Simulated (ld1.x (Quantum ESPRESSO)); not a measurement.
# Au: generating and testing an RRKJ potential

Task: generate the file, and judge it by its errors in other configurations, its logarithmic derivatives, its ghosts and its cutoff.

The numbers are computed with ld1.x (Quantum ESPRESSO) 7.5 (PBE, scalar-relativistic, spin-unpolarised reference atom).

## 1. Settings

Typed settings, in words:

```
element                 : gold (Au, Z = 79)
type                    : norm-conserving RRKJ (Kleinman–Bylander form)
frozen core             : [Xe]
valence charge          : 25
reference configuration : 4f14 5d10 6s1 6p0
partial waves           : 6p (bound, empty): rc 2.60 bohr; 5d (bound): rc 2.00 bohr; 4f (bound): rc 0.80 bohr; 6s (bound): rc 1.75 bohr
local potential         : the s channel
core correction         : not asked for
```

The nodes and maxima of the atom's own shells, from an earlier all-electron run, set the scale for the radii.

All-electron outer shells of the reference configuration (PBE, scalar-relativistic, ld1.x):

```tsv
shell	level (eV)	outermost node (bohr)	outermost maximum (bohr)
5s	-108.37	0.48	0.84
4f	-81.12	–	0.37
5p	-59.78	0.52	0.96
5d	-6.88	0.56	1.21
6s	-5.76	1.11	2.32
6p	-0.77	1.32	3.64
```

## 2. Generating the potential

Input file Au.in:

```
 &input
   title='Au', zed=79., rel=1, dft='PBE', iswitch=3,
   config='[Xe] 4f14 5d10 6s1 6p0',
   nld=4, rlderiv=2.85, eminld=-8.0, emaxld=5.0, deld=0.04
 /
 &inputp
   pseudotype=2, tm=.false., lloc=0,
   nlcc=.false.,
   file_pseudopw='Au.UPF', file_wfcaegen='ae.wfc', file_wfcncgen='nc.wfc', file_beta='beta', file_chi='chi'
 /
4
6P  2  1   0.00   0.00  2.60  2.60  0.0
5D  3  2  10.00   0.00  2.00  2.00  0.0
4F  4  3  14.00   0.00  0.80  0.80  0.0
6S  1  0   1.00   0.00  1.75  1.75  0.0
 &test
   configts(1)='4f14 5d10 6s1 6p0'
 /
```

Command:

```
$ ld1.x < Au.in > Au.out
```

Output in Au.out (without the banner and most projector matrices):

```text
     Program LD1 v.7.5
     --------------------------- All-electron run ----------------------------

     Au
     scalar relativistic calculation

     atomic number is 79.00
     dft =PBE   lsd =0 sic =0 latt =0  beta=0.20 tr2=1.0E-14
     Exchange-correlation= PBE
                           (   1   4   3   4   0   0   0)
     mesh =1279 r(mesh) = 100.03820 a.u. xmin = -7.00 dx = 0.01250
     1 Ry =  13.60569312 eV, c = 137.03599908

     n l     nl                  e(Ry)          e(Ha)          e(eV)
     1 0     1S 1( 2.00)     -5937.8510     -2968.9255    -80788.5789
     2 0     2S 1( 2.00)     -1047.6448      -523.8224    -14253.9334
     2 1     2P 1( 6.00)      -905.5357      -452.7678    -12320.4405
     3 0     3S 1( 2.00)      -247.2699      -123.6349     -3364.2783
     3 1     3P 1( 6.00)      -206.0597      -103.0298     -2803.5848
     4 0     4S 1( 2.00)       -53.6700       -26.8350      -730.2170
     4 1     4P 1( 6.00)       -40.1602       -20.0801      -546.4072
     3 2     3D 1(10.00)      -162.0868       -81.0434     -2205.3027
     5 0     5S 1( 2.00)        -7.9649        -3.9825      -108.3683
     5 1     5P 1( 6.00)        -4.3939        -2.1969       -59.7817
     4 2     4D 1(10.00)       -23.9531       -11.9765      -325.8979
     4 3     4F 1(14.00)        -5.9624        -2.9812       -81.1221
     5 2     5D 1(10.00)        -0.5054        -0.2527        -6.8769
     6 0     6S 1( 1.00)        -0.4235        -0.2117        -5.7619
     6 1     6P 1( 0.00)        -0.0566        -0.0283        -0.7702

     final scf error:  3.7E-15 reached in  36 iterations

     Etot =  -38023.750736 Ry,  -19011.875368 Ha, -517339.483893 eV

     Ekin =   42555.914499 Ry,   21277.957249 Ha,  579002.713236 eV
     Encl =  -94627.523971 Ry,  -47313.761986 Ha,-1287473.052139 eV
     Eh   =   14772.435361 Ry,    7386.217681 Ha,  200989.222207 eV
     Exc  =    -724.576625 Ry,    -362.288312 Ha,   -9858.367198 eV

     normalization and overlap integrals

     s(1S/1S) =  1.000000  <r> =   0.0169  <r2> =    0.0004  r(max) =   0.0104
     s(2S/2S) =  1.000000  <r> =   0.0711  <r2> =    0.0060  r(max) =   0.0604
     s(2P/2P) =  1.000000  <r> =   0.0642  <r2> =    0.0050  r(max) =   0.0501
     s(3S/3S) =  1.000000  <r> =   0.1838  <r2> =    0.0386  r(max) =   0.1704
     s(3P/3P) =  1.000000  <r> =   0.1851  <r2> =    0.0397  r(max) =   0.1683
     s(4S/4S) =  1.000000  <r> =   0.4070  <r2> =    0.1869  r(max) =   0.3841
     s(4P/4P) =  1.000000  <r> =   0.4335  <r2> =    0.2136  r(max) =   0.4038
     s(3D/3D) =  1.000000  <r> =   0.1677  <r2> =    0.0329  r(max) =   0.1378
     s(5S/5S) =  1.000000  <r> =   0.9270  <r2> =    0.9644  r(max) =   0.8441
     s(5P/5P) =  1.000000  <r> =   1.0731  <r2> =    1.3040  r(max) =   0.9565
     s(4D/4D) =  1.000000  <r> =   0.4584  <r2> =    0.2428  r(max) =   0.4088
     s(4F/4F) =  1.000000  <r> =   0.4987  <r2> =    0.3015  r(max) =   0.3746
     s(5D/5D) =  1.000000  <r> =   1.6193  <r2> =    3.1846  r(max) =   1.2129
     s(6S/6S) =  1.000000  <r> =   2.8675  <r2> =    9.5123  r(max) =   2.3234
     s(6P/6P) =  1.000000  <r> =   5.0740  <r2> =   31.4105  r(max) =   3.6439

     ------------------------ End of All-electron run ------------------------

     --------------------- Generating NC pseudopotential ---------------------

      Generating local pot.: lloc=0, matching radius rcloc =   1.7500

      Wfc   6P  rcut= 2.600  Estimated cut-off energy=       25.14 Ry
      This function has    0 nodes for 0 < r <    2.600

      Wfc   5D  rcut= 2.025  Estimated cut-off energy=       57.41 Ry
      This function has    0 nodes for 0 < r <    2.025

      Wfc   4F  rcut= 0.803  Estimated cut-off energy=      464.31 Ry
      This function has    0 nodes for 0 < r <    0.803

     ------------------- End of pseudopotential generation -------------------

     [... the all-electron block is printed once more ...]


     Computing logarithmic derivative in   2.85571

       Warning: n=4, l=3 expected 0 nodes, found 1
       Setting wfc to zero for this iteration
       (This warning will only be printed once per wavefunction)

     Computing logarithmic derivative in   2.85571
     Computing the partial wave expansion
       no projector for channel:   0
     R is outside the sphere for l=    1 j= 0.00
     R is outside the sphere for l=    2 j= 0.00
     R is outside the sphere for l=    3 j= 0.00

     ---------------------- Testing the pseudopotential ----------------------

     Au
     scalar relativistic calculation

     atomic number is 79.00   valence charge is 25.00
     dft =PBE   lsd =0 sic =0 latt =0  beta=0.20 tr2=1.0E-14
     mesh =1279 r(mesh) = 100.03820 xmin = -7.00 dx = 0.01250

     n l     nl             e AE (Ry)        e PS (Ry)    De AE-PS (Ry)
     4 3     4F   1(14.00)       -5.96237       -5.96237       -0.00000
     3 2     5D   1(10.00)       -0.50544       -0.50544        0.00000
     1 0     6S   1( 1.00)       -0.42349       -0.42349       -0.00000
     2 1     6P   1( 0.00)       -0.05661       -0.05661       -0.00000

     eps = 6.9E-15  iter = 29

     Etot =  -38023.750736 Ry,  -19011.875368 Ha, -517339.483893 eV
     Etotps =  -678.690260 Ry,    -339.345130 Ha,   -9234.051399 eV

     Ekin =    1031.730004 Ry,     515.865002 Ha,   14037.401823 eV
     Encl =   -1187.776924 Ry,    -593.888462 Ha,  -16160.528332 eV
     Ehrt =     606.910332 Ry,     303.455166 Ha,    8257.435731 eV
     Ecxc =     -57.165077 Ry,     -28.582538 Ha,    -777.770490 eV
     Epseu=   -1072.388595 Ry,    -536.194297 Ha,  -14590.590131 eV

     ---------------------- End of pseudopotential test ----------------------
```

Wall time 2.5 s (1 thread of Neoverse-V1, shared host). This counts the later configuration tests of the new file too.

All-electron and pseudo partial waves u(r) = r·R(r), from the program's wave files:

```tsv
r (bohr)	6p AE	6p PS	6s AE	6s PS
0.130	-0.0686	0.0001	-0.1355	0.0504
0.260	0.0616	0.0007	0.1398	0.0954
0.390	0.0864	0.0023	0.1368	0.1306
0.520	-0.0141	0.0058	-0.1049	0.1537
0.650	-0.1119	0.0122	-0.2742	0.1664
0.780	-0.1599	0.0223	-0.3001	0.1736
0.910	-0.1595	0.0369	-0.2191	0.1820
1.040	-0.1253	0.0563	-0.0830	0.1988
1.170	-0.0722	0.0802	0.0688	0.2308
1.300	-0.0111	0.1082	0.2131	0.2836
1.430	0.0511	0.1392	0.3384	0.3576
1.560	0.1105	0.1722	0.4408	0.4428
1.690	0.1651	0.2060	0.5203	0.5203
1.820	0.2141	0.2396	0.5791	0.5791
1.950	0.2572	0.2719	0.6199	0.6199
2.080	0.2948	0.3023	0.6454	0.6454
2.210	0.3271	0.3303	0.6585	0.6585
2.340	0.3547	0.3557	0.6613	0.6613
2.470	0.3780	0.3781	0.6562	0.6562
2.600	0.3974	0.3974	0.6448	0.6448
2.730	0.4133	0.4133	0.6286	0.6286
2.860	0.4262	0.4262	0.6087	0.6087
2.990	0.4364	0.4364	0.5863	0.5863
3.120	0.4443	0.4443	0.5620	0.5620
3.250	0.4500	0.4500	0.5367	0.5367
3.380	0.4539	0.4539	0.5107	0.5107
```

(Part 1 of 2 ends here.)
